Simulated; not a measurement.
**RaH3 (BiF3 type): a single-point run**

Wanted: a converged single-point run for RaH3 (BiF3 type), and a check of what comes out. The structure is shown as the input types it.

Computed with an electronic-structure code (DFT PBEsol, scalar-relativistic, plane waves, PAW, unless a step's input says otherwise).

## Step 1: Starting point

The structure is cubic, space group Fm-3m (No. 225). Conventional cell: a = 6.172 Å, b = 6.172 Å, c = 6.172 Å, α = 90.00°, β = 90.00°, γ = 90.00°. Around Ra (site symmetry m-3m) lie 8 H at 2.67 Å. Around H (site symmetry m-3m) lie 8 H at 2.67 Å. Around H (site symmetry -43m) lie 4 Ra at 2.67 Å and 4 H at 2.67 Å.

Coordinates:

```xyz
4
Lattice="0.0000 3.0859 3.0859 3.0859 0.0000 3.0859 3.0859 3.0859 0.0000" Properties=species:S:1:pos:R:3 pbc="T T T"
Ra    0.0000    0.0000    0.0000
H     3.0859    3.0859    3.0859
H     1.5430    1.5430    1.5430
H     4.6289    4.6289    4.6289
```

## Step 2: The run

Contents of input.yaml:

```yaml
crystal:
  lattice:
    - [0.0, 3.0859287433, 3.0859287433]
    - [3.0859287433, 0.0, 3.0859287433]
    - [3.0859287433, 3.0859287433, 0.0]
  atoms:
    - { symbol: Ra, position: [0.0, 0.0, 0.0] }
    - { symbol: H, position: [0.5, 0.5, 0.5] }
    - { symbol: H, position: [0.25, 0.25, 0.25] }
    - { symbol: H, position: [0.75, 0.75, 0.75] }
basis:
  ecutwfc: "50 eV"
  ecutrho_ratio: 5
kpoints:
  mp_grid: { grid: [10, 10, 10] }
hamiltonian:
  xc: pbesol
scf:
  occupations: { method: gaussian, width: 0.05 }
  max_iter: 75
output:
  forces: true
  stress: true
```

The run is started by

```sh
$ dft run input.yaml --threads 4 --pin off --max-ram 4096MiB --backend cpu --events-out ev --progress --plain --runs-dir out
```

Output:

```text
Warning: basis.ecutwfc = 50 eV is below the records' recommended 540 eV, and the density's cutoff is lower with it unless basis.ecutrho_ratio is high enough to keep the records' density cutoff: compare with a run at a higher cutoff
Warning: basis.ecutrho_ratio = 5 (ecutrho = 250 eV) is below the records' recommended 2700 eV
Warning: RAYON_NUM_THREADS=4 ignored (pool sized by the plan → 4); use --threads N
Engine: dft, aarch64-unknown-linux-gnu
Pseudopotentials: kind: paw
Pseudopotential: Ra, paw, valence charge 20, recommended cutoff 540 eV (normal), Ra.paw
Pseudopotential: H, paw, valence charge 1, recommended cutoff 420 eV (normal), H.paw
Functional definition: PBEsol
  exchange = pbesol_x
  correlation = pbesol_c
Crystal: 4 atoms, lattice volume = 58.774 Å³
Basis set: ecut = 50 eV, 59 PW (Γ), exchange–correlation on 24×24×24 points (8 copies of the dense FFT grid, shifted against one another)
Bands: 16, of which v1, the nominal top of the filled ones, is band 12 counted from 1 (11 counted from 0)
Symmetry: 48 space group operations
Space group: Fm-3m (ITA 225), of the structure as read, at distance tolerance 3.9e-5 Å
k-points: 47 of 1000
Non-local potential: Ra, projectors of the file, l = 0: 3, l = 1: 3, l = 2: 3, l = 3: 3
Non-local potential: H, projectors of the file, l = 0: 2, l = 1: 1
PAW form: soft (Blöchl's): semilocal exchange-correlation on the pseudo side does not see the compensation charge
PAW frozen core: Ra, regenerated for the run's functional, and the local potential with it (the file was generated under x = pbe(κ = 0.804, μ = 0.2195149727645171), c = pbe(β = 0.06672455060314922))
PAW one-centre angular grid: Ra, 590 points (default); XC on 64 Gauss nodes
PAW one-centre angular grid: H, 110 points (default); XC on 64 Gauss nodes
Initial density: superposition of atomic densities (chi_scale 0.1, normalization cell, long waves kept (reshape's long-wave potential 0.00 eV rms))
Initial wavefunctions: pseudopotential atomic-orbital guess
Functional: x = pbesol(κ = 0.804, μ = 0.12345679012345678), c = pbesol(β = 0.046)
SCF iter   1: F=—  HF=-14531.247615 eV  |F-HF|=—  |Δ(HF+E_count)|=         —  Δρ=1.03e0  dr2=8.10e2  ethr=3.10e-3  ⟨swp⟩=1.0  Hψ=2237  notcnv=0
preconditioner: auto → none  [insulator: Δε(μ)=0.076 eV  Ē_g=11.302 eV  σ=0.050 eV  W_gap=0.51  n_scr=14 (ndim 8)  ℏωp=22.2 eV  f_vac=0.000  D(μ)=1.10/eV (n_scr^D=8)  ε∞_Penn≈4.9]
SCF iter   2: F=—  HF=-14048.636664 eV  |F-HF|=—  |Δ(HF+E_count)|=    4.83e2  Δρ=4.50e-1  dr2=1.05e2  ethr=3.10e-3  ⟨swp⟩=4.4  Hψ=3906  notcnv=0  defer=18
SCF iter   3: F=—  HF=-13971.797685 eV  |F-HF|=—  |Δ(HF+E_count)|=    7.68e1  Δρ=1.28e-1  dr2=1.35e1  ethr=3.10e-3  ⟨swp⟩=3.7  Hψ=2018  notcnv=0  defer=20
SCF iter   4: F=—  HF=-13966.674589 eV  |F-HF|=—  |Δ(HF+E_count)|=    5.12e0  Δρ=5.83e-2  dr2=3.74e0  ethr=3.10e-3  ⟨swp⟩=2.4  Hψ=1856  notcnv=0  defer=13
SCF iter   5: F=—  HF=-13965.698667 eV  |F-HF|=—  |Δ(HF+E_count)|=   9.76e-1  Δρ=6.45e-3  dr2=4.99e-2  ethr=3.10e-3  ⟨swp⟩=2.3  Hψ=1314  notcnv=0  defer=15
SCF iter   6: F=—  HF=-13965.689036 eV  |F-HF|=—  |Δ(HF+E_count)|=   9.63e-3  Δρ=2.44e-3  dr2=4.93e-3  ethr=2.17e-4  ⟨swp⟩=2.0  Hψ=906  notcnv=0  defer=18
SCF iter   7: F=—  HF=-13965.689492 eV  |F-HF|=—  |Δ(HF+E_count)|=   4.56e-4  Δρ=2.13e-3  dr2=5.99e-3  ethr=2.14e-5  ⟨swp⟩=1.4  Hψ=770  notcnv=0  defer=17
SCF iter   8: F=—  HF=-13965.688623 eV  |F-HF|=—  |Δ(HF+E_count)|=   8.70e-4  Δρ=2.11e-4  dr2=5.64e-5  ethr=2.14e-5  ⟨swp⟩=1.0  Hψ=743  notcnv=0  defer=17
SCF iter   9: F=—  HF=-13965.654161 eV  |F-HF|=—  |Δ(HF+E_count)|=   3.45e-2  Δρ=3.30e-4  dr2=1.27e-4  ethr=2.45e-7  ⟨swp⟩=2.3  Hψ=1103  notcnv=0  defer=16
SCF iter  10: F=—  HF=-13965.654143 eV  |F-HF|=—  |Δ(HF+E_count)|=   1.85e-5  Δρ=3.57e-5  dr2=1.39e-6  ethr=2.45e-7  ⟨swp⟩=1.0  Hψ=737  notcnv=0  defer=16
SCF iter  11: F=—  HF=-13965.654142 eV  |F-HF|=—  |Δ(HF+E_count)|=   1.84e-7  Δρ=1.13e-5  dr2=1.41e-7  ethr=6.05e-9  ⟨swp⟩=1.0  Hψ=737  notcnv=0  defer=16
SCF iter  12: F=-13965.654142 eV  HF=-13965.654142 eV  |F-HF|=4.73e-9  |Δ(HF+E_count)|=   1.86e-8  Δρ=2.56e-6  dr2=7.64e-9  ethr=4.35e-10  ⟨swp⟩=2.9  Hψ=1586  notcnv=0
SCF 1 converged in 12 iterations: F = -13965.654142 eV  dr2 = 7.64e-9
SCF converged after 12 iterations
Free energy (F): -13965.654142 eV
Harris-Foulkes:  -13965.654142 eV  (|F-HF|=4.73e-9)
Internal energy: -13965.647794 eV  (E = F + TS)
E sigma→0 (E₀):  -13965.650968 eV
Entropy (-TS):   -0.006349 eV (-1.587 meV/atom)
Fermi energy:    15.729525 eV
--- Per-component energies (eV) ---
  E_band       = -226.708329
  E_kinetic    = 472.763225
  E_local      = -991.813795  (includes V_loc(G=0)·N_el)
  E_nonlocal   = 206.578207
  E_hartree    = 215.507736
  E_xc         = -713.868286
  E_vxc        = -352.057573  (∫ρ·V_xc dr)
  E_paw        = -10904.976101  (= ΣΔE_a)
  E_vpaw       = -30.557036  (= ΣTr[D̂ρ^β])
  E_aug_tail   = 37.363663  (compensation charges beyond the density's cutoff)
  E_ewald      = -2287.420658
  E_core_change = 0.218214  (= ΣΔE_core)
  E_smearing   = -0.006349  (= −TS)
  E_closure    = 0.000000  (closes the sum)
  Σ components = -13965.654142   (vs F -13965.654142, Δ=0.00e0)
--- Forces (eV/Å), atoms counted from 1 ---
  atom   1  Ra    -0.00000000    -0.00000000     0.00000000
  atom   2  H      0.00000000     0.00000000    -0.00000000
  atom   3  H     -0.00000000    -0.00000000    -0.00000000
  atom   4  H     -0.00000000    -0.00000000    -0.00000000
  max |Σ_I F_I| component: 1.08e-19 eV/Å
--- Stress (GPa, compression-positive) ---
      -10.730788      -0.000000       0.000000
        0.000000     -10.730788       0.000000
       -0.000000       0.000000     -10.730788
  P = ⅓ Tr σ = -10.7308 GPa (-107.308 kbar)
```

It took 0.56 s on 4 threads of Arm Neoverse N1, shared host; peak memory 0.25 GiB.

## Step 3: Can this be trusted?

The program finished normally, with warnings (cutoff below recommended). Its log warns: «basis.ecutwfc = 50 eV is below the records' recommended 540 eV ...»

In the input, basis.ecutwfc is 50 eV. With so few plane waves the basis is incomplete by a wide margin. The potentials' recommended cutoff is 540 eV.

To check: set basis.ecutwfc to 600.

## Step 4: A check with that setting changed

Other changes include scf.max_iter, output requests.

Edit input.yaml of step 2 so:

```diff
@@ -11,3 +11,3 @@
 basis:
-  ecutwfc: "50 eV"
+  ecutwfc: 600
   ecutrho_ratio: 5
@@ -19,3 +19,2 @@
   occupations: { method: gaussian, width: 0.05 }
-  max_iter: 75
 output:
@@ -23 +22,2 @@
   stress: true
+  eigenvalues: true
```

The run is started by

```sh
$ dft run input.yaml --threads 4 --pin off --max-ram 4096MiB --backend cpu --events-out ev --progress --plain --runs-dir out
```

Excerpt of the output:

```text
[...]
Basis set: ecut = 600 eV, 1917 PW (Γ), exchange–correlation on 80×80×80 points (8 copies of the dense FFT grid, shifted against one another)
[...]
k-points: 47 of 1000
[...]
SCF iter   1: F=—  HF=-15232.345070 eV  |F-HF|=—  |Δ(HF+E_count)|=         —  Δρ=4.49e-2  dr2=1.17e0  ethr=3.10e-3  ⟨swp⟩=6.5  Hψ=4609  notcnv=0
preconditioner: auto → none  [insulator: Δε(μ)=0.094 eV  Ē_g=11.294 eV  σ=0.050 eV  W_gap=0.50  n_scr=14 (ndim 8)  ℏωp=16.1 eV  f_vac=0.000  D(μ)=2.11/eV (n_scr^D=14)  ε∞_Penn≈3.0]
SCF iter   2: F=—  HF=-15231.993219 eV  |F-HF|=—  |Δ(HF+E_count)|=   3.52e-1  Δρ=1.45e-2  dr2=1.20e-1  ethr=3.10e-3  ⟨swp⟩=4.0  Hψ=2026  notcnv=0  defer=22
[...]
SCF iter   6: F=—  HF=-15231.972017 eV  |F-HF|=—  |Δ(HF+E_count)|=   2.51e-6  Δρ=6.38e-6  dr2=3.19e-8  ethr=4.35e-10  ⟨swp⟩=10.0  Hψ=4971  notcnv=0
SCF iter   7: F=-15231.972017 eV  HF=-15231.972017 eV  |F-HF|=3.46e-11  |Δ(HF+E_count)|=   7.35e-9  Δρ=1.30e-6  dr2=2.45e-10  ethr=1.39e-10  ⟨swp⟩=2.2  Hψ=2272  notcnv=0
[...]
SCF converged after 7 iterations
Free energy (F): -15231.972017 eV
[...]
E sigma→0 (E₀):  -15231.970861 eV
[...]
Fermi energy:    6.733034 eV
[...]
  P = ⅓ Tr σ = -0.0329 GPa (-0.329 kbar)
[...]
```

Wall time 2.9 s (4 threads of Arm Neoverse N1, shared host); peak memory 0.51 GiB.

```tsv
run	ending	energy change	pressure (GPa)	gap (eV)	force (eV/Å)	cycles	time
first try	converged	+316.58 eV/atom	-10.7	0.00	0.00	12	0.56 s
second try	converged	0	0.0	0.00	0.00	7	2.9 s
```

## Step 5: Summary of results

```
                           quantity                      value
                          first try   converged, 12 SCF cycles
                 fault in the input         cutoff far too low
                         second try    converged, 7 SCF cycles
energy (zero set by the potentials)             -15231.9720 eV
                           pressure                  -0.03 GPa
                    gap on the mesh  none (metal on this mesh)
                      largest force                 0.000 eV/Å
```

In words: Both runs converge, but the first lies +316.58 eV/atom from the second; on mending, the pressure goes from -10.7 to 0.0 GPa. The second, on usual settings, is the one to trust of the two, though its own convergence isn't tested here.
